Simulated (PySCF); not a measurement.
# C₂H₁₀OSi₂: NMR shifts at several levels of theory

How much do the NMR shifts of C₂H₁₀OSi₂ (`COC[SiH2][SiH3]`) depend on the level of theory, and what does each level cost?

Computed with PySCF 2.14.0, with density-fitted response routines of our own, on a single molecule in the gas phase. Atoms are numbered from 0 throughout.

### Step 1. The starting structure

15 atoms, charge 0, multiplicity 1; geometry from: GFN2-xTB. The atoms were then displaced at random by about 0.01 Å, so the start is not that level's minimum.

Bonds of the start (Å): C0–O1 1.37, O1–C2 1.41, C2–Si3 1.94, Si3–Si4 2.29, C0–H5 1.11, C0–H6 1.11, C0–H7 1.11, C2–H8 1.09, C2–H9 1.12, Si3–H10 1.47, Si3–H11 1.48, Si4–H12 1.44, Si4–H13 1.48, Si4–H14 1.45.

### Step 2. Geometry optimisation at PBE0-D3(BJ)/def2-SVP

What the job is given:

```
{"job": {"xc": "PBE0", "basis": "def2-SVP", "d3": "d3bj", "grid": 1, "shake": 0.01, "kind": "geom"}, "charge": 0, "multiplicity": 1}
C     -1.867690     1.429870    -0.160730
O     -0.933540     0.435330    -0.267080
C     -0.612780    -0.158400     0.966320
Si     0.769150    -1.441520     0.502360
Si     2.085590    -0.427590    -1.072410
H     -2.829880     1.078410     0.256450
H     -1.519580     2.276420     0.467410
H     -2.052630     1.829190    -1.178620
H     -1.487200    -0.590040     1.457730
H     -0.218610     0.603970     1.681220
H      1.363680    -1.862820     1.776050
H      0.026170    -2.634170     0.033370
H      3.201780    -1.270760    -1.410890
H      2.651680     0.838370    -0.563340
H      1.408510    -0.123640    -2.322430
```

Started as:

```console
> OMP_NUM_THREADS=1 python probes_run.py task.json out
```

The driver reads the jobs from task.json and runs them one after another.

What it wrote:

```text
step   0  E = -735.68209442  max force = 0.031118
step   1  E = -735.68938114  max force = 0.005728
step   2  E = -735.68959396  max force = 0.001462
step   3  E = -735.68964040  max force = 0.000681
step   4  E = -735.68965519  max force = 0.000637
step   5  E = -735.68966351  max force = 0.000371
optimisation converged
```

Run time: 37 s. Hardware: 1 thread of Arm Neoverse V1, shared host; peak memory 0.5 GiB.

Relaxation path:

```tsv
step	energy from step 0 (eV)	largest force component (eV/Å)
0	0.0000	1.6002
1	-0.1983	0.2945
2	-0.2041	0.0752
3	-0.2053	0.0350
4	-0.2057	0.0328
5	-0.2060	0.0191
```

Close pairs (by a distance rule), those that changed most:

```tsv
bond	before (Å)	after (Å)	change (Å)
Si4–H12	1.439	1.497	+0.058
Si3–Si4	2.289	2.341	+0.052
C2–Si3	1.942	1.902	-0.040
Si4–H14	1.454	1.493	+0.039
Si3–H10	1.467	1.498	+0.031
C0–O1	1.369	1.394	+0.026
Si4–H13	1.477	1.497	+0.019
C2–H8	1.092	1.110	+0.018
```

The end geometry stands in the next job.

```tsv
at the end point	value
point group (found at 0.08 Å tolerance)	C1
rotational constants (GHz, main isotopes)	4.561, 1.600, 1.262
dipole moment (D)	1.82
```

### Step 3. Nuclear shieldings: PBE0/pcSseg-1

What the job is given:

```
{"job": {"kind": "nmr", "xc": "PBE0", "basis": "pcSseg-1", "pop": false}, "charge": 0, "multiplicity": 1}
C     -1.897802     1.529083    -0.142387
O     -0.987703     0.482097    -0.283107
C     -0.593181    -0.092885     0.933897
Si     0.661093    -1.460531     0.515027
Si     2.119153    -0.552991    -1.076091
H     -2.839909     1.194392     0.335260
H     -1.482469     2.356767     0.466256
H     -2.130126     1.913597    -1.145450
H     -1.460620    -0.496392     1.497109
H     -0.109270     0.655805     1.597517
H      1.385824    -1.859832     1.763644
H     -0.033665    -2.668877    -0.028253
H      3.285194    -1.460316    -1.317459
H      2.640339     0.757396    -0.574598
H      1.413274    -0.329167    -2.372579
```

Level: GIAO PBE0/pcSseg-1 NMR shielding, non-relativistic, gas phase.

What it wrote:

```text
coarse grid: 12712 points
cycle   1  E = -735.8524376899  dE =  9.854e-02  |g| = 4.967e-01  |ddm| = 3.219e+00
cycle   2  E = -735.7971623744  dE =  5.528e-02  |g| = 7.423e-01  |ddm| = 1.160e+00
cycle   3  E = -735.8996462028  dE = -1.025e-01  |g| = 5.573e-02  |ddm| = 7.804e-01
cycle   4  E = -735.9001252967  dE = -4.791e-04  |g| = 1.707e-02  |ddm| = 4.017e-02
cycle   5  E = -735.9001871253  dE = -6.183e-05  |g| = 6.428e-03  |ddm| = 1.818e-02
cycle   6  E = -735.9001970944  dE = -9.969e-06  |g| = 8.257e-04  |ddm| = 6.456e-03
final grid: 111200 points
cycle   7  E = -735.9392180967  dE = -1.474e-05  |g| = 9.907e-03  |ddm| = 1.749e-02
cycle   8  E = -735.9392018096  dE =  1.629e-05  |g| = 1.380e-02  |ddm| = 1.375e-02
cycle   9  E = -735.9392362068  dE = -3.440e-05  |g| = 1.067e-03  |ddm| = 8.382e-03
cycle  10  E = -735.9392364552  dE = -2.483e-07  |g| = 1.563e-04  |ddm| = 1.171e-03
cycle  11  E = -735.9392364605  dE = -5.368e-09  |g| = 4.686e-05  |ddm| = 1.997e-04
cycle  12  E = -735.9392364610  dE = -5.020e-10  |g| = 1.449e-05  |ddm| = 5.208e-05
converged SCF energy = -735.9392364610

GIAO shielding tensors (ppm)
atom      isotropic    diamagn.    paramagn.     s11        s22        s33       span
  0 C      120.941     243.052    -122.111     89.451     90.602    182.770     93.319
  1 O      325.331     399.412     -74.081    312.154    322.154    341.686     29.532
  2 C      124.623     250.874    -126.251     88.331    100.365    185.171     96.840
  3 Si     418.919     880.392    -461.473    384.014    409.004    463.738     79.725
  4 Si     459.130     879.872    -420.742    454.036    458.537    464.817     10.781
  5 H       28.151      28.347      -0.196     24.379     25.680     34.394     10.016
  6 H       28.257      29.133      -0.876     24.366     26.137     34.266      9.900
  7 H       27.537      28.726      -1.189     23.447     24.965     34.201     10.754
  8 H       27.938      30.724      -2.786     24.310     27.027     32.477      8.167
  9 H       28.332      31.901      -3.568     24.814     27.356     32.828      8.015
 10 H       27.425      28.722      -1.298     24.305     25.235     32.734      8.429
 11 H       27.262      28.855      -1.593     23.927     25.362     32.497      8.570
 12 H       27.891      28.116      -0.225     24.766     25.304     33.604      8.838
 13 H       27.843      29.259      -1.416     24.683     26.146     32.700      8.017
 14 H       27.631      29.240      -1.608     24.101     26.361     32.433      8.332
```

Wall time 12 s (1 thread of Arm Neoverse V1, shared host); peak memory 0.87 GiB.

The references, computed at this level on geometries of the same kind, shield at (ppm): 1H TMS 31.27, 13C TMS 184.4, 29Si TMS 352.0, 17O H2O 334.6. Their shielding less the atom's gives the shift. The references are single molecules in the gas phase, so shifts against H2O, NH3, PH3, H3PO4 or CFCl3 are not on the usual liquid scales and can be off by tens of ppm. Atoms listed in one row are averaged.

```tsv
atoms	environment	σ (ppm)	δ (ppm)	δ scaled to CDCl3
C0	methyl carbon bonded to O	120.9	63.5	61.1
C2	sp3 CH2 bonded to O and Si	124.6	59.8	57.5
H10, H11	hydrogen on a silicon bonded to C, Si	27.34	3.92	–
H12, H13, H14	hydrogen on a silicon bonded to Si	27.79	3.48	–
H5, H6, H7	hydrogen on a methyl carbon bonded to O	27.98	3.29	3.33
H8, H9	hydrogen on an sp3 CH2 bonded to O and Si	28.14	3.13	3.18
O1	ether oxygen	325.3	9.2	–
Si3	silicon bonded to C, Si, 2 H	418.9	-66.9	–
Si4	silicon bonded to Si, 3 H	459.1	-107.1	–
```

The scaled column applies a straight-line fit of computed shieldings to shifts measured in CDCl3 (root-mean-square error 0.21 ppm for H, 2.0 ppm for C).

### Step 4. NMR shieldings: mPW1PW91/pcSseg-1

The job, as its differences from that of step 3:

```diff
@@ -1,2 +1,2 @@
-{"job": {"kind": "nmr", "xc": "PBE0", "basis": "pcSseg-1", "pop": false}, "charge": 0, "multiplicity": 1}
+{"job": {"kind": "nmr", "xc": "mPW1PW91", "basis": "pcSseg-1", "pop": false}, "charge": 0, "multiplicity": 1}
 C     -1.897802     1.529083    -0.142387
```

With the program's defaults for keys left out, this is: GIAO mPW1PW91/pcSseg-1 NMR shielding, non-relativistic, gas phase.

What it wrote:

```text
coarse grid: 12712 points
cycle   1  E = -736.2653353973  dE =  9.723e-02  |g| = 5.103e-01  |ddm| = 3.220e+00
cycle   2  E = -736.2062345235  dE =  5.910e-02  |g| = 7.651e-01  |ddm| = 1.181e+00
cycle   3  E = -736.3149061976  dE = -1.087e-01  |g| = 5.546e-02  |ddm| = 7.982e-01
cycle   4  E = -736.3153870840  dE = -4.809e-04  |g| = 1.748e-02  |ddm| = 4.097e-02
cycle   5  E = -736.3154527204  dE = -6.564e-05  |g| = 6.437e-03  |ddm| = 1.858e-02
cycle   6  E = -736.3154627253  dE = -1.000e-05  |g| = 8.386e-04  |ddm| = 6.517e-03
cycle   7  E = -736.3154628888  dE = -1.634e-07  |g| = 2.861e-04  |ddm| = 9.923e-04
final grid: 111200 points
cycle   8  E = -736.3538333436  dE = -1.855e-05  |g| = 6.757e-03  |ddm| = 1.669e-02
cycle   9  E = -736.3538258247  dE =  7.519e-06  |g| = 9.462e-03  |ddm| = 8.968e-03
cycle  10  E = -736.3538416135  dE = -1.579e-05  |g| = 7.297e-04  |ddm| = 5.601e-03
cycle  11  E = -736.3538417325  dE = -1.191e-07  |g| = 1.036e-04  |ddm| = 7.903e-04
cycle  12  E = -736.3538417351  dE = -2.517e-09  |g| = 2.863e-05  |ddm| = 1.354e-04
cycle  13  E = -736.3538417353  dE = -1.889e-10  |g| = 1.117e-05  |ddm| = 3.612e-05
converged SCF energy = -736.3538417353

GIAO shielding tensors (ppm)
atom      isotropic    diamagn.    paramagn.     s11        s22        s33       span
  0 C      120.131     242.975    -122.844     88.874     90.022    181.496     92.622
  1 O      324.866     399.741     -74.875    311.790    322.097    340.709     28.919
  2 C      123.920     251.019    -127.098     87.704     99.813    184.244     96.540
  3 Si     416.292     880.471    -464.180    381.696    406.881    460.298     78.602
  4 Si     455.617     879.938    -424.322    450.663    454.744    461.443     10.780
  5 H       28.209      28.392      -0.183     24.465     25.738     34.425      9.960
  6 H       28.312      29.192      -0.879     24.455     26.184     34.298      9.844
  7 H       27.612      28.773      -1.161     23.532     25.051     34.253     10.720
  8 H       28.005      30.798      -2.794     24.380     27.102     32.532      8.153
  9 H       28.391      32.003      -3.612     24.883     27.421     32.870      7.987
 10 H       27.512      28.794      -1.282     24.407     25.324     32.805      8.398
 11 H       27.348      28.937      -1.589     24.028     25.458     32.557      8.529
 12 H       27.965      28.169      -0.204     24.863     25.390     33.642      8.778
 13 H       27.916      29.364      -1.448     24.769     26.239     32.738      7.969
 14 H       27.707      29.341      -1.633     24.200     26.450     32.472      8.271
```

Run time: 12 s. Hardware: 1 thread of Arm Neoverse V1, shared host; peak memory 0.85 GiB.

This run: δ C0 63.4, C2 59.6, O1 8.4, Si3 -65.5, H10 3.89, H12 3.45 ppm (means over like atoms).

### Step 5. NMR shieldings: WP04/pcSseg-1

The job, as its differences from that of step 4:

```diff
@@ -1,2 +1,2 @@
-{"job": {"kind": "nmr", "xc": "mPW1PW91", "basis": "pcSseg-1", "pop": false}, "charge": 0, "multiplicity": 1}
+{"job": {"kind": "nmr", "xc": "WP04", "basis": "pcSseg-1", "pop": false}, "charge": 0, "multiplicity": 1}
 C     -1.897802     1.529083    -0.142387
```

Method: GIAO WP04/pcSseg-1 NMR shielding, non-relativistic, gas phase.

What it wrote:

```text
coarse grid: 12712 points
cycle   1  E = -746.4521884415  dE =  4.635e-02  |g| = 8.201e-01  |ddm| = 3.308e+00
cycle   2  E = -746.1787813256  dE =  2.734e-01  |g| = 1.415e+00  |ddm| = 2.243e+00
cycle   3  E = -746.5734826079  dE = -3.947e-01  |g| = 1.346e-01  |ddm| = 1.785e+00
cycle   4  E = -746.5760576497  dE = -2.575e-03  |g| = 6.053e-02  |ddm| = 1.100e-01
cycle   5  E = -746.5769046538  dE = -8.470e-04  |g| = 1.494e-02  |ddm| = 5.628e-02
cycle   6  E = -746.5769561234  dE = -5.147e-05  |g| = 2.959e-03  |ddm| = 1.494e-02
cycle   7  E = -746.5769581050  dE = -1.982e-06  |g| = 8.171e-04  |ddm| = 2.766e-03
final grid: 111200 points
cycle   8  E = -746.6291439925  dE = -2.651e-05  |g| = 8.725e-03  |ddm| = 2.026e-02
cycle   9  E = -746.6291269486  dE =  1.704e-05  |g| = 1.305e-02  |ddm| = 1.223e-02
cycle  10  E = -746.6291585024  dE = -3.155e-05  |g| = 1.377e-03  |ddm| = 7.509e-03
cycle  11  E = -746.6291588928  dE = -3.905e-07  |g| = 1.825e-04  |ddm| = 1.334e-03
cycle  12  E = -746.6291588999  dE = -7.107e-09  |g| = 6.052e-05  |ddm| = 2.339e-04
cycle  13  E = -746.6291589008  dE = -8.508e-10  |g| = 1.734e-05  |ddm| = 7.841e-05
converged SCF energy = -746.6291589008

GIAO shielding tensors (ppm)
atom      isotropic    diamagn.    paramagn.     s11        s22        s33       span
  0 C      108.453     243.266    -134.814     78.250     79.111    167.999     89.749
  1 O      305.859     403.305     -97.446    289.556    309.793    318.227     28.671
  2 C      110.840     252.579    -141.738     74.440     87.909    170.173     95.732
  3 Si     393.521     882.837    -489.316    361.029    388.613    430.921     69.892
  4 Si     426.906     882.050    -455.144    421.490    422.519    436.707     15.217
  5 H       28.559      28.591      -0.032     25.127     26.162     34.388      9.261
  6 H       28.642      29.808      -1.166     25.122     26.531     34.272      9.150
  7 H       28.076      29.215      -1.139     24.293     25.637     34.297     10.003
  8 H       28.383      31.304      -2.921     24.968     27.550     32.632      7.664
  9 H       28.715      33.103      -4.389     25.420     27.803     32.921      7.501
 10 H       28.336      29.574      -1.238     25.486     26.240     33.282      7.796
 11 H       28.173      29.963      -1.790     25.110     26.397     33.012      7.902
 12 H       28.682      28.590       0.092     25.864     26.288     33.894      8.030
 13 H       28.636      30.757      -2.121     25.726     27.155     33.026      7.301
 14 H       28.447      30.720      -2.274     25.230     27.339     32.772      7.542
```

Run time: 12 s. Hardware: 1 thread of Arm Neoverse V1, shared host; peak memory 0.85 GiB.

In short: δ C0 64.0, C2 61.6, O1 11.7, Si3 -54.8, H10 3.31, H5 3.14 ppm (means over like atoms).

### Step 6. NMR shieldings: B97-2/pcSseg-1

The job, as its differences from that of step 5:

```diff
@@ -1,2 +1,2 @@
-{"job": {"kind": "nmr", "xc": "WP04", "basis": "pcSseg-1", "pop": false}, "charge": 0, "multiplicity": 1}
+{"job": {"kind": "nmr", "xc": "B97-2", "basis": "pcSseg-1", "pop": false}, "charge": 0, "multiplicity": 1}
 C     -1.897802     1.529083    -0.142387
```

Method: GIAO B97-2/pcSseg-1 NMR shielding, non-relativistic, gas phase.

What it wrote:

```text
coarse grid: 12712 points
cycle   1  E = -736.2535704563  dE =  8.343e-02  |g| = 5.192e-01  |ddm| = 3.228e+00
cycle   2  E = -736.1820839816  dE =  7.149e-02  |g| = 8.071e-01  |ddm| = 1.274e+00
cycle   3  E = -736.3056734273  dE = -1.236e-01  |g| = 5.527e-02  |ddm| = 8.789e-01
cycle   4  E = -736.3061751957  dE = -5.018e-04  |g| = 1.870e-02  |ddm| = 4.376e-02
cycle   5  E = -736.3062527468  dE = -7.755e-05  |g| = 6.602e-03  |ddm| = 1.990e-02
cycle   6  E = -736.3062633878  dE = -1.064e-05  |g| = 8.954e-04  |ddm| = 6.861e-03
cycle   7  E = -736.3062635781  dE = -1.903e-07  |g| = 3.125e-04  |ddm| = 1.116e-03
final grid: 111200 points
cycle   8  E = -736.3400222783  dE = -3.767e-05  |g| = 6.213e-03  |ddm| = 1.990e-02
cycle   9  E = -736.3400161570  dE =  6.121e-06  |g| = 8.162e-03  |ddm| = 8.919e-03
cycle  10  E = -736.3400271121  dE = -1.096e-05  |g| = 1.052e-03  |ddm| = 6.233e-03
cycle  11  E = -736.3400272847  dE = -1.725e-07  |g| = 1.178e-04  |ddm| = 8.748e-04
cycle  12  E = -736.3400272878  dE = -3.129e-09  |g| = 4.289e-05  |ddm| = 1.423e-04
cycle  13  E = -736.3400272882  dE = -4.329e-10  |g| = 5.828e-06  |ddm| = 3.629e-05
converged SCF energy = -736.3400272882

GIAO shielding tensors (ppm)
atom      isotropic    diamagn.    paramagn.     s11        s22        s33       span
  0 C      120.736     242.852    -122.116     89.956     90.903    181.350     91.394
  1 O      321.674     399.849     -78.175    308.535    319.200    337.286     28.751
  2 C      124.406     250.826    -126.420     88.753    100.539    183.927     95.174
  3 Si     421.574     880.619    -459.046    387.813    412.377    464.531     76.719
  4 Si     459.960     880.006    -420.047    455.154    458.848    465.877     10.723
  5 H       28.261      28.417      -0.156     24.538     25.810     34.436      9.898
  6 H       28.363      29.271      -0.908     24.525     26.255     34.310      9.784
  7 H       27.671      28.854      -1.183     23.630     25.119     34.263     10.633
  8 H       28.052      30.820      -2.768     24.463     27.143     32.549      8.086
  9 H       28.437      32.084      -3.647     24.962     27.460     32.890      7.927
 10 H       27.622      28.932      -1.310     24.559     25.454     32.852      8.293
 11 H       27.463      29.103      -1.640     24.187     25.588     32.613      8.427
 12 H       28.063      28.280      -0.217     25.003     25.515     33.670      8.667
 13 H       28.016      29.544      -1.529     24.911     26.362     32.774      7.863
 14 H       27.811      29.525      -1.713     24.347     26.575     32.512      8.166
```

Wall time 12 s (1 thread of Arm Neoverse V1, shared host); peak memory 0.85 GiB.

Key values: δ C0 63.0, C2 59.3, O1 10.0, Si3 -64.2, H10 3.83, H12 3.41 ppm (means over like atoms).

### Step 7. Nuclear shieldings: BHandHLYP/pcSseg-1

The job, as its differences from that of step 6:

```diff
@@ -1,2 +1,2 @@
-{"job": {"kind": "nmr", "xc": "B97-2", "basis": "pcSseg-1", "pop": false}, "charge": 0, "multiplicity": 1}
+{"job": {"kind": "nmr", "xc": "BHandHLYP", "basis": "pcSseg-1", "pop": false}, "charge": 0, "multiplicity": 1}
 C     -1.897802     1.529083    -0.142387
```

Level: GIAO BHandHLYP/pcSseg-1 NMR shielding, non-relativistic, gas phase.

What it wrote:

```text
coarse grid: 12712 points
cycle   1  E = -736.1914729145  dE =  1.306e-01  |g| = 4.916e-01  |ddm| = 3.176e+00
cycle   2  E = -736.1921804894  dE = -7.076e-04  |g| = 5.329e-01  |ddm| = 7.587e-01
cycle   3  E = -736.2411664051  dE = -4.899e-02  |g| = 4.845e-02  |ddm| = 4.362e-01
cycle   4  E = -736.2416459203  dE = -4.795e-04  |g| = 9.474e-03  |ddm| = 4.931e-02
cycle   5  E = -736.2416661186  dE = -2.020e-05  |g| = 1.723e-03  |ddm| = 1.275e-02
cycle   6  E = -736.2416668692  dE = -7.506e-07  |g| = 4.543e-04  |ddm| = 2.439e-03
final grid: 111200 points
cycle   7  E = -736.2695170391  dE = -8.998e-06  |g| = 2.395e-03  |ddm| = 8.614e-03
cycle   8  E = -736.2695173772  dE = -3.381e-07  |g| = 2.135e-03  |ddm| = 3.250e-03
cycle   9  E = -736.2695183386  dE = -9.614e-07  |g| = 2.202e-04  |ddm| = 1.372e-03
cycle  10  E = -736.2695183464  dE = -7.848e-09  |g| = 8.865e-05  |ddm| = 2.343e-04
cycle  11  E = -736.2695183480  dE = -1.597e-09  |g| = 1.854e-05  |ddm| = 1.010e-04
cycle  12  E = -736.2695183481  dE = -7.685e-11  |g| = 3.517e-06  |ddm| = 1.885e-05
converged SCF energy = -736.2695183481

GIAO shielding tensors (ppm)
atom      isotropic    diamagn.    paramagn.     s11        s22        s33       span
  0 C      121.985     241.389    -119.404     91.288     93.128    181.538     90.251
  1 O      333.774     400.590     -66.816    322.492    330.931    347.899     25.407
  2 C      126.082     250.274    -124.192     90.728    102.979    184.539     93.811
  3 Si     420.977     879.070    -458.093    387.684    411.860    463.388     75.704
  4 Si     459.567     878.691    -419.124    454.963    457.777    465.961     10.998
  5 H       28.376      28.460      -0.084     24.664     25.879     34.585      9.921
  6 H       28.475      29.219      -0.744     24.677     26.298     34.449      9.772
  7 H       27.769      28.739      -0.969     23.588     25.269     34.451     10.863
  8 H       28.263      30.974      -2.711     24.595     27.345     32.847      8.252
  9 H       28.667      32.207      -3.540     25.178     27.643     33.181      8.003
 10 H       27.807      28.907      -1.100     24.728     25.589     33.104      8.376
 11 H       27.616      29.081      -1.465     24.322     25.714     32.811      8.489
 12 H       28.197      28.289      -0.092     25.107     25.626     33.857      8.749
 13 H       28.144      29.581      -1.437     25.004     26.506     32.923      7.919
 14 H       27.941      29.547      -1.606     24.451     26.708     32.664      8.213
```

Run time: 12 s. Hardware: 1 thread of Arm Neoverse V1, shared host; peak memory 0.85 GiB.

In short: δ C0 62.0, C2 57.9, O1 1.0, Si3 -62.6, H10 3.73, H12 3.35 ppm (means over like atoms).

(Continued in part 2 of 2.)
